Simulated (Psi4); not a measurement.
**SnH3O (SMILES [OH][SnH2]): UTPSS/def2-TZVP (core potential)**

What is the vertical ionisation energy of SnH3O at UTPSS/def2-TZVP (core potential)? 

Program for the calculation: Psi4 1.11.

1 further run of the same task is left out (set aside as unsound or not needed).

### Step 1. The system as given

SnH3O: 5 atoms, total charge 0, spin state doublet. As SMILES, `[OH][SnH2]`. The coordinates come from a PBE0-D4/def2-TZVP relaxation. This is one conformer, not always the lowest.

Bond lengths: O1–Sn2 1.976 Å, O1–H3 0.960 Å, Sn2–H4 1.735 Å, Sn2–H5 1.722 Å. Angles: O1–Sn2–H4 106.9°, O1–Sn2–H5 101.9°, Sn2–O1–H3 113.3°, H4–Sn2–H5 111.7°.

### Step 2. Energy and forces at UTPSS/def2-TZVP (core potential)

File input.dat:

```
memory 1.6 GB

molecule {
  0 2
  O
  Sn 1 r2
  H 1 r3 2 a3
  H 2 r4 1 a4 3 d4
  H 2 r5 4 a5 1 d5

  r2 = 1.976201
  r3 = 0.960227
  a3 = 113.25808
  r4 = 1.734796
  a4 = 106.85405
  d4 = 47.40767
  r5 = 1.722343
  a5 = 111.65537
  d5 = -110.60594
  symmetry c1
}

set {
  reference            uks
  puream               true
  e_convergence        1e-09
  d_convergence        1e-08
  scf_type             pk
  dft_radial_points    99
  dft_spherical_points 590
  maxiter              200
}

e, wfn = gradient('tpss/def2-TZVP', return_wfn=True)
oeprop(wfn, 'QUADRUPOLE', 'MAYER_INDICES', 'WIBERG_LOWDIN_INDICES', title='TPSS')
```

Command:

```sh
$ psi4 input.dat output.dat -n 1
```

output.dat:

```text
[...]
  Running in c1 symmetry.
[...]
  Nuclear repulsion =   73.023535301535176
[...]
  Multiplicity = 2
[...]
  Nalpha       = 17
  Nbeta        = 16
[...]
    Number of basis functions: 99
[...]
   @UKS iter   1:  -290.87185103555720   -9.45216e-01   9.99858e-03 DIIS/ADIIS
[...]
   @UKS iter  15:  -291.25348270143115   -6.82121e-13   4.86107e-09 DIIS
[...]
   @S^2 Observed:                7.521768473E-01
[...]
    Orbital Energies [Eh]
    ---------------------
    Alpha Occupied:
       1A    -18.879437     2A     -4.930347     3A     -3.304214
       4A     -3.301459     5A     -3.299661     6A     -0.968779
       7A     -0.947218     8A     -0.946948     9A     -0.944162
      10A     -0.943805    11A     -0.887609    12A     -0.482526
      13A     -0.400105    14A     -0.314962    15A     -0.297641
      16A     -0.272598    17A     -0.190364
    Alpha Virtual:
      18A     -0.044879    19A      0.002247    20A      0.014785
      21A      0.055706    22A      0.081504    23A      0.082465
      24A      0.113720    25A      0.146259    26A      0.170546
[...]
  @UKS Final Energy:  -291.25348270143115
   => Energetics <=
    Nuclear Repulsion Energy =             73.0235353015351762
    One-Electron Energy =                -627.3509093041875531
    Two-Electron Energy =                 290.7443763001243724
    DFT Exchange-Correlation Energy =     -27.6704849989031167
    Empirical Dispersion Energy =           0.0000000000000000
    VV10 Nonlocal Energy =                  0.0000000000000000
    Total Energy =                       -291.2534827014311531
[...]
  -Total Gradient:
     Atom            X                  Y                   Z
    ------   -----------------  -----------------  -----------------
       1        0.000218693842     0.009431017588     0.004949620307
       2       -0.003862549709    -0.001426593516    -0.007684235861
       3        0.000095259239    -0.008911710219     0.003565640697
       4        0.002318882186    -0.001410739124    -0.000741761258
       5        0.001231553630     0.002317380554    -0.000093942548
[...]
 Multipole Moments:
 ------------------------------------------------------------------------------------
     Multipole            Electronic (a.u.)      Nuclear  (a.u.)        Total (a.u.)
 ------------------------------------------------------------------------------------
 L = 1.  Multiply by 2.5417464519 to convert [e a0] to [Debye]
 Dipole X            :          2.5105102           -2.3978440            0.1126661
 Dipole Y            :         -0.0330351            0.5469512            0.5139161
 Dipole Z            :         18.1639482          -17.8389568            0.3249914
 Magnitude           :                                                    0.6184035
 L = 2.  Multiply by 1.3450342976 to convert [e a0^2] to [Debye ang]
 Quadrupole XX       :        -30.3249836            5.9184371          -24.4065465
 Quadrupole XY       :          2.4703855           -2.2869426            0.1834429
[...]
```

Wall time 65 s (1 thread of AMD EPYC 9R45 (Zen 5), shared host); peak memory 0.74 GiB.

### Step 3. The singlet cation, same level

File h3osn.py:

```python
import psi4

psi4.set_memory('1600 MB')
psi4.set_num_threads(1)
psi4.core.set_output_file('h3osn.out', False)

m = psi4.geometry("""
1 1
O      0.707400    -0.732900     0.861900
Sn     0.104500     0.308800    -0.705500
H      0.368600    -1.631300     0.873200
H     -1.606800     0.061300    -0.845900
H      0.476300     1.920400    -0.224900
units angstrom
symmetry c1
""")

options = {'basis': 'def2-TZVP', 'reference': 'rks', 'puream': True, 'e_convergence': 1e-09, 'd_convergence': 1e-08, 'scf_type': 'pk', 'dft_radial_points': 99, 'dft_spherical_points': 590}
psi4.set_options(options)

energy_value = psi4.gradient('tpss', molecule=m)
print('gradient / Eh bohr^-1')
print(energy_value.np.round(6))
for k, v in sorted(psi4.core.scalar_variables().items()):
    print(f'{k:45s} {v:18.10f}')
```

Command:

```sh
$ python h3osn.py
```

h3osn.out:

```text
[...]
    !!!  WARNING: ECP capability is in beta. Please check occupations closely.  !!!
[...]
  Running in c1 symmetry.
[...]
  Nuclear repulsion =   73.023538425356065
[...]
  Multiplicity = 1
[...]
  Nalpha       = 16
  Nbeta        = 16
[...]
    Number of basis functions: 99
[...]
 WARNING: Atomic UHF is not converging! Try casting from a smaller basis or call Rob at CCMST.
   -------------------------
[...]
   @RKS iter   1:  -290.64914277575150   -7.51660e-01   9.22534e-03 DIIS/ADIIS
[...]
   @RKS iter  14:  -290.95026922053688   -1.47793e-12   1.17338e-09 DIIS
[...]
    Orbital Energies [Eh]
    ---------------------
    Doubly Occupied:
       1A    -19.132233     2A     -5.211245     3A     -3.590412
       4A     -3.579663     5A     -3.577448     6A     -1.239998
       7A     -1.229246     8A     -1.227628     9A     -1.222089
      10A     -1.218644    11A     -1.132714    12A     -0.725729
      13A     -0.636063    14A     -0.549464    15A     -0.530582
      16A     -0.506265
[...]
  @RKS Final Energy:  -290.95026922053688
   => Energetics <=
    Nuclear Repulsion Energy =             73.0235384253560653
    One-Electron Energy =                -618.6669832925203991
    Two-Electron Energy =                 282.0671543515393296
    DFT Exchange-Correlation Energy =     -27.3739787049118384
    Empirical Dispersion Energy =           0.0000000000000000
    VV10 Nonlocal Energy =                  0.0000000000000000
    Total Energy =                       -290.9502692205368817
[...]
 Multipole Moments:
 ------------------------------------------------------------------------------------
     Multipole            Electronic (a.u.)      Nuclear  (a.u.)        Total (a.u.)
 ------------------------------------------------------------------------------------
 L = 1.  Multiply by 2.5417464519 to convert [e a0] to [Debye]
 Dipole X            :         -3.5392762            3.2399778           -0.2992984
 Dipole Y            :          8.8193274           -9.0966471           -0.2773197
 Dipole Z            :        -15.9433490           15.1996945           -0.7436545
 Magnitude           :                                                    0.8482381
[...]
  -Total Gradient:
     Atom            X                  Y                   Z
    ------   -----------------  -----------------  -----------------
       1       -0.005982385194    -0.019479711324     0.024456376364
       2        0.019058489394    -0.009152718292    -0.045447190432
       3        0.004970467794     0.017477144022    -0.004195557221
       4       -0.006578076637     0.008295255673     0.013979598462
       5       -0.011465168104     0.002857514299     0.011208387751
[...]
```

On the terminal:

```text
gradient / Eh bohr^-1
[[-0.005982 -0.01948   0.024456]
 [ 0.019058 -0.009153 -0.045447]
 [ 0.00497   0.017477 -0.004196]
 [-0.006578  0.008295  0.01398 ]
 [-0.011465  0.002858  0.011208]]
CURRENT ENERGY                                   -290.9502692205
CURRENT REFERENCE ENERGY                         -290.9502692205
DD SOLVATION ENERGY                                 0.0000000000
DFT FUNCTIONAL TOTAL ENERGY                      -290.9502692205
DFT TOTAL ENERGY                                 -290.9502692205
DFT VV10 ENERGY                                     0.0000000000
DFT XC ENERGY                                     -27.3739787049
GRID ELECTRONS ALPHA                               16.0000000077
GRID ELECTRONS BETA                                16.0000000077
GRID ELECTRONS TOTAL                               32.0000000154
NUCLEAR REPULSION ENERGY                           73.0235384254
ONE-ELECTRON ENERGY                              -618.6669832925
PCM POLARIZATION ENERGY                             0.0000000000
PE ENERGY                                           0.0000000000
SCF ITERATION ENERGY                             -290.9502692205
SCF ITERATIONS                                     14.0000000000
SCF TOTAL ENERGY                                 -290.9502692205
TWO-ELECTRON ENERGY                               282.0671543515
XC GRID RADIAL POINTS                              99.0000000000
XC GRID SPHERICAL POINTS                          590.0000000000
XC GRID TOTAL POINTS                           280517.0000000000
```

Wall time 39 s (1 thread of AMD EPYC 9R45 (Zen 5), shared host); peak memory 0.74 GiB.

### Step 4. What came out

At UTPSS/def2-TZVP (core potential):

| quantity | value |
| --- | --- |
| doublet SnH3O: total energy | -291.25348 Eh |
| doublet SnH3O: dipole moment | 1.57 D |
| doublet SnH3O: HOMO energy (highest over α and β) | -5.18 eV |
| doublet SnH3O: LUMO energy (lowest over α and β) | -3.93 eV |
| doublet SnH3O: ⟨S²⟩ | 0.752 |
| doublet SnH3O: largest force on an atom | 0.548 eV/Å |
| singlet cation: total energy | -290.95027 Eh |
| singlet cation: HOMO energy | -13.78 eV |
| singlet cation: LUMO energy | -11.26 eV |
| singlet cation: HOMO–LUMO gap | 2.51 eV |
| singlet cation: largest force on an atom | 2.577 eV/Å |
| vertical ionisation energy (to the singlet cation) | 8.251 eV |

**Reading.** Removing an electron at fixed nuclei costs 8.25 eV (190 kcal/mol). The largest force (doublet SnH3O) is 0.55 eV/Å: the shape isn't a stationary point for this species at this level. Only the singlet of the ionised species was computed; a triplet could lie lower.
